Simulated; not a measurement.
**Co3Si8Ni: what a guessed cell relaxes into**

Aim: relax a trial structure of Co3Si8Ni and see where it ends.

Method: DFT PBE, scalar-relativistic, plane waves, PAW.

### Step 1. The system as given

The structure is tetragonal, space group P4/mmm (No. 123). The conventional cell has a = 3.863 Å, b = 3.863 Å, c = 10.925 Å, α = 90.00°, β = 90.00°, γ = 90.00°. Co (site symmetry 4mm) has 8 Si at 2.37 Å as nearest neighbours. Co (site symmetry 4/mmm) is surrounded by 8 Si at 2.37 Å. Si (site symmetry 2mm) is surrounded by 2 Co at 2.37 Å and 2 Ni at 2.37 Å. Si (site symmetry 2mm) has 4 Co at 2.37 Å as nearest neighbours. Ni (site symmetry 4/mmm) is surrounded by 8 Si at 2.37 Å.

Structure file:

```cif
data_structure
_symmetry_space_group_name_H-M 'P4/mmm'
_symmetry_Int_Tables_number 123
_cell_length_a 3.8626
_cell_length_b 3.8626
_cell_length_c 10.9252
_cell_angle_alpha 90.000
_cell_angle_beta 90.000
_cell_angle_gamma 90.000
_cell_volume 163.00
loop_
_atom_site_label
_atom_site_type_symbol
_atom_site_symmetry_multiplicity
_atom_site_Wyckoff_symbol
_atom_site_fract_x
_atom_site_fract_y
_atom_site_fract_z
_atom_site_occupancy
Co1 Co 2 g 0.00000 0.00000 0.75000 1
Co2 Co 1 d 0.50000 0.50000 0.50000 1
Si1 Si 4 i 0.00000 0.50000 0.87500 1
Si2 Si 4 i 0.00000 0.50000 0.37500 1
Ni1 Ni 1 c 0.50000 0.50000 0.00000 1
```

The start is an ordering of an alloy on its end members' structure types: elements ordered on the sites of the CoSi2 type, Co/Ni on Co (P4/mmm, No. 123).

### Step 2. The guess as it stands, on a coarse mesh

input.yaml

```yaml
crystal:
  lattice:
    - [3.86264149, 0.0, 0.0]
    - [0.0, 3.86264149, 0.0]
    - [0.0, 0.0, 10.92519996]
  atoms:
    - { symbol: Co, position: [0.0, 0.0, 0.75], spin: 3.0 }
    - { symbol: Co, position: [0.0, 0.0, 0.25], spin: 3.0 }
    - { symbol: Co, position: [0.5, 0.5, 0.5], spin: 3.0 }
    - { symbol: Si, position: [0.0, 0.5, 0.875] }
    - { symbol: Si, position: [0.5, 0.0, 0.125] }
    - { symbol: Si, position: [0.0, 0.5, 0.375] }
    - { symbol: Si, position: [0.5, 0.0, 0.625] }
    - { symbol: Si, position: [0.0, 0.5, 0.125] }
    - { symbol: Si, position: [0.5, 0.0, 0.375] }
    - { symbol: Si, position: [0.0, 0.5, 0.625] }
    - { symbol: Si, position: [0.5, 0.0, 0.875] }
    - { symbol: Ni, position: [0.5, 0.5, 0.0], spin: 2.0 }
basis:
  ecutwfc: 420
kpoints:
  mp_grid: { grid: [4, 4, 2] }
hamiltonian:
  xc: pbe
scf:
  occupations: { method: gaussian, width: 0.1 }
  lower_state_search: "off"
output:
  forces: true
  stress: true
  eigenvalues: true
  populations: true
magnetization:
  spin_polarized: true
```

Run with:

```
dft run input.yaml --threads 1 --pin off --max-ram 2560MiB --backend cpu --events-out ev --progress --plain --runs-dir out
```

Output, shortened:

```text
[...]
SCF converged after 20 iterations
Magnetization: -0.0000 μB (50.5000 up, 50.5000 down)
Absolute magnetization: 0.0000 μB (∫|ρ↑−ρ↓|, with the PAW one-centre terms)
Spin contamination: 0.0000 ħ² per cell (⟨S²⟩ above its minimum at these occupations)
[...]
Free energy (F): -26309.867879 eV
[...]
E sigma→0 (E₀):  -26309.849613 eV
Entropy (-TS):   -0.036533 eV (-3.044 meV/atom)
Fermi energy:    12.085096 eV
[...]
--- Forces (eV/Å), atoms counted from 1 ---
  atom   1  Co     0.00000000     0.00000000     0.48233889
  atom   2  Co     0.00000000     0.00000000    -0.48233889
  atom   3  Co     0.00000000     0.00000000     0.00000000
[...]
--- Stress (GPa, compression-positive) ---
       -7.330707       0.000000       0.000000
        0.000000      -7.330707       0.000000
        0.000000       0.000000      -8.279058
  P = ⅓ Tr σ = -7.6468 GPa (-76.468 kbar)
--- Band table (eV; the first three rows and the last of 24) ---
[...]
--- Löwdin populations: 12 sites ---
  site symbol       q [e]    m [muB]
     0     Co     16.6706    -0.0000
     1     Co     16.6706    -0.0000
     2     Co     16.6958    -0.0000
     3     Si      4.0357    -0.0000
     4     Si      4.0357    -0.0000
     5     Si      3.9871    -0.0000
     6     Si      3.9871    -0.0000
     7     Si      4.0357    -0.0000
     8     Si      3.9871    -0.0000
     9     Si      3.9871    -0.0000
    10     Si      4.0357    -0.0000
    11     Ni     17.5040    -0.0000
  spilling = 0.013543 (of n_electrons = 101.000000)
```

Run time: 91 s. Hardware: 1 thread of Intel Xeon at 2.50GHz (Skylake/Cascade Lake), shared host; peak memory 0.61 GiB.

By site:

| atom | Löwdin electrons |
| --- | --- |
| Co1 | 16.67 |
| Co2 | 16.67 |
| Co3 | 16.70 |
| Si4 | 4.04 |
| Si5 | 4.04 |
| Si6 | 3.99 |
| Si7 | 3.99 |
| Si8 | 4.04 |
| Si9 | 3.99 |
| Si10 | 3.99 |
| Si11 | 4.04 |
| Ni12 | 17.50 |

The Löwdin counts miss 1.37 of the 101 electrons, which the atomic orbitals do not span, so they are no charges.

From the probe: pressure -7.6 GPa, largest force 0.48 eV/Å, gap on this mesh none (metal). A guess like this is first relaxed loosely on the coarse mesh.

(Part 1 of 4 ends here.)
